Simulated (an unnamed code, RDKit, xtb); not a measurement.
# Isomers of C2H8FNSi2, a sample narrowed down, part 2 of 2

A sample of isomers of C2H8FNSi2 is drawn. Aim: find which of them has the lowest free energy at 298.15 K, then its properties. The sample is small against all isomers, and the most stable one of this formula need not be in it.

xtb, the unnamed code and PySCF; isolated molecules.

## Step 10: c390a at MP2/def2-TZVPP

Input file input.yaml:

```yaml
crystal:
  periodic: [false, false, false]
  atoms:
    - {symbol: C, position_ang: [-1.417808, -1.015398, -0.670780]}
    - {symbol: C, position_ang: [-1.165234, -1.481519, -2.129317]}
    - {symbol: F, position_ang: [1.214414, -1.071364, 0.578324]}
    - {symbol: "N", position_ang: [0.644453, 0.571111, -1.627991]}
    - {symbol: Si, position_ang: [0.105363, -0.057351, -0.100445]}
    - {symbol: Si, position_ang: [-0.167446, -0.129461, -3.028985]}
    - {symbol: H, position_ang: [-0.106900, 1.007215, 0.933649]}
    - {symbol: H, position_ang: [-1.663441, -1.861153, 0.004720]}
    - {symbol: H, position_ang: [-2.282426, -0.316756, -0.628658]}
    - {symbol: H, position_ang: [-2.106396, -1.737352, -2.658612]}
    - {symbol: H, position_ang: [-0.542501, -2.401622, -2.131803]}
    - {symbol: H, position_ang: [-1.043230, 0.872627, -3.743065]}
    - {symbol: H, position_ang: [0.794224, -0.685828, -4.047649]}
    - {symbol: H, position_ang: [1.366258, 1.290576, -1.708913]}
basis:
  gaussian: {orbitals: def2-TZVPP}
correlation: {method: mp2, frozen_orbitals: {H: 0, C: 1, F: 1, "N": 1, Si: 5}}
```

On the command line:

```bash
$ dft run input.yaml --threads 4 --pin off --max-ram 7830MiB --events-out events.jsonl --progress --plain --runs-dir runs
```

The log of the run:

```text
Warning: RAYON_NUM_THREADS=4 ignored (pool sized by the plan → 4); use --threads N
Functional definition: HF
  name "HF"
  exchange = exact_x
  correlation = 0
1873 factors; integrals over basis functions are off by at most 1.1e-3 eV
mean field evaluation 1: about -22100.9989 eV, gradient 4.9e1 eV
mean field evaluation 2: about -22101.2993 eV, gradient 5.0e1 eV
mean field evaluation 4: about -22106.7420 eV, gradient 4.4e0 eV
mean field evaluation 8: about -22106.8265 eV, gradient 2.8e-1 eV
mean field -22106.82680673 eV, -812.4109006018 hartree, gradient 2.5e-6 eV, S^2 0.000000; 0 other end points of the search recorded, 0 dependent functions left out
14 core orbitals not correlated: weight in the atoms' cores, before any rotation towards them, 1.000 or more for the frozen orbitals, at most 0.000 for the correlated occupied ones
reference -22106.82680673 eV, -812.4109006018 hartree; 18, 18 occupied and 288, 288 virtual orbitals, 1873 factors
second order -28.37849447 eV of doubles, -0.00000000 eV of singles
Total energy: -22135.20530120 eV, -813.4537910380 hartree
```

Wall time 6.6 s (4 threads of Arm Neoverse V1, shared host); peak memory 1 GiB.

## Step 11: c316b at CCSD(T)/def2-SVP

Input file input.yaml:

```yaml
crystal:
  periodic: [false, false, false]
  atoms:
    - {symbol: C, position_ang: [0.336803, -0.891972, 1.899793]}
    - {symbol: C, position_ang: [0.634885, -1.836647, 0.984203]}
    - {symbol: F, position_ang: [0.586671, 2.282003, 0.338214]}
    - {symbol: "N", position_ang: [-0.016123, 0.070697, -1.271660]}
    - {symbol: Si, position_ang: [0.692842, -1.493619, -0.860704]}
    - {symbol: Si, position_ang: [0.718932, 1.634593, -1.174589]}
    - {symbol: H, position_ang: [0.321006, -1.110649, 2.981847]}
    - {symbol: H, position_ang: [0.111107, 0.148594, 1.607233]}
    - {symbol: H, position_ang: [0.868009, -2.859603, 1.337987]}
    - {symbol: H, position_ang: [-0.061655, -2.562787, -1.605920]}
    - {symbol: H, position_ang: [2.118676, -1.474601, -1.343131]}
    - {symbol: H, position_ang: [-1.038928, 0.070041, -1.354697]}
    - {symbol: H, position_ang: [2.178109, 1.487586, -1.466011]}
    - {symbol: H, position_ang: [0.006199, 2.584129, -2.087202]}
basis:
  gaussian: {orbitals: def2-SVP}
correlation: {method: ccsd_t, frozen_orbitals: {H: 0, C: 1, F: 1, "N": 1, Si: 5}}
```

On the command line:

```bash
$ dft run input.yaml --threads 4 --pin off --max-ram 7830MiB --events-out events.jsonl --progress --plain --runs-dir runs
```

The log of the run, cut to the lines that bear on the results:

```text
Warning: RAYON_NUM_THREADS=4 ignored (pool sized by the plan → 4); use --threads N
[... 2 set-up lines as earlier in the session ...]
[...]
1306 factors; integrals over basis functions are off by at most 1.4e-3 eV
[...]
mean field -22092.43592491 eV, -811.8820454495 hartree, gradient 2.5e-6 eV, S^2 0.000000; 0 other end points of the search recorded, 0 dependent functions left out; unrestricted orbitals would lower it
14 core orbitals not correlated: weight in the atoms' cores, before any rotation towards them, 1.000 or more for the frozen orbitals, at most 0.000 for the correlated occupied ones
reference -22092.43592491 eV, -811.8820454495 hartree; 18, 18 occupied and 100, 100 virtual orbitals, 1306 factors
second order -22.16996003 eV of doubles, -0.00000000 eV of singles
cycle   1  -23.11237199 eV  change   -9.4e-1 eV  update   1.1e-1
[...]
cycle   9  -23.91373926 eV  change   -1.2e-5 eV  update   1.8e-5
perturbative correction -0.66878680 eV, -0.0245774615 hartree
Total energy: -22117.01845096 eV, -812.7854366194 hartree
```

Run time: 14 s. Hardware: 4 threads of Arm Neoverse V1, shared host; peak memory 0.87 GiB.

For c316b the log finds that unrestricted Hartree-Fock orbitals lie lower, a sign to watch the closed-shell reference there.

## Step 12: Free energies and the winner

Energies in kcal/mol from c390a; G adds the thermal terms to the CCSD(T)/def2-SVP + MP2/def2-TZVPP - MP2/def2-SVP energy. The columns left of the relaxed level are at the tight-binding geometries.

```tsv
label	SMILES	spin	r2SCAN-D4/def2-SVP	PBE-D3(BJ)/def2-SVP	HF/def2-SVP	MP2/def2-SVP	CCSD(T)/def2-SVP + MP2/def2-TZVPP - MP2/def2-SVP	G	share at equilibrium	T1
c390a	F[Si@@H]1CC[SiH2]N1	singlet	0.0	0.0	0.0	0.0	0.0	0.0	100.0 %	0.011
c316b	C=C[SiH2]N[SiH2]F	singlet	34.3	29.0	21.8	27.6	25.4	20.1	< 0.1 %	0.012
c316bt	C=C[SiH2]N[SiH2]F	triplet	129.2	89.2	63.1	93.7	91.2	82.5	< 0.1 %	0.013
```

Lowest found: c390a, `F[Si@@H]1CC[SiH2]N1`, a singlet. Bond lengths: C1–C2 1.552 Å, C1–Si5 1.888 Å, F3–Si5 1.649 Å, N4–Si5 1.738 Å, C2–Si6 1.906 Å, N4–Si6 1.764 Å, Si5–H7 1.499 Å, C1–H8 1.110 Å, C1–H9 1.112 Å, C2–H10 1.110 Å, C2–H11 1.111 Å, Si6–H12 1.510 Å, Si6–H13 1.507 Å, N4–H14 1.022 Å. Some angles: C1–C2–Si6 108.4°, C2–C1–Si5 107.8°, C1–Si5–F3 110.8°, C1–Si5–N4 99.7°, F3–Si5–N4 112.1°, Si5–N4–Si6 114.3°, C2–Si6–N4 98.5°, C1–C2–H10 112.3°, C1–C2–H11 110.0°, Si6–C2–H10 112.5°.

```xyz
14

C    -1.4178   -1.0154   -0.6708
C    -1.1652   -1.4815   -2.1293
F     1.2144   -1.0714    0.5783
N     0.6445    0.5711   -1.6280
Si    0.1054   -0.0574   -0.1004
Si   -0.1674   -0.1295   -3.0290
H    -0.1069    1.0072    0.9336
H    -1.6634   -1.8612    0.0047
H    -2.2824   -0.3168   -0.6287
H    -2.1064   -1.7374   -2.6586
H    -0.5425   -2.4016   -2.1318
H    -1.0432    0.8726   -3.7431
H     0.7942   -0.6858   -4.0476
H     1.3663    1.2906   -1.7089
```

## Step 13: Outcome

What follows sums up all 2 parts.

```
                                 quantity                                                                    value
                   lowest structure found                                             F[Si@@H]1CC[SiH2]N1, singlet
                            next finalist                    C=C[SiH2]N[SiH2]F, singlet, 20.1 kcal/mol higher in G
share at equilibrium, among the finalists                                                                  100.0 %
                                   funnel  32 starts, 32 minima at GFN2-xTB, 6 screening runs, 3 relaxed, 3 ranked
```

**Reading.** `F[Si@@H]1CC[SiH2]N1` comes out lowest. Among the finalists first place is clear (20.1 kcal/mol); structures outside the list aren't covered. r2SCAN-D4/def2-SVP, PBE-D3(BJ)/def2-SVP, HF/def2-SVP and MP2/def2-SVP already put its bonding pattern lowest among the structures in one piece. 2 minima inside the window were never screened. Lowest found is not proven lowest: the search is finite, and each finalist counts with one conformer. Only 11 drawn patterns were tried, so whole families of isomers are missing, and the result ranks this sample alone. The lowest isomer need not be the one that is made and kept in a bottle, which depends on barriers.
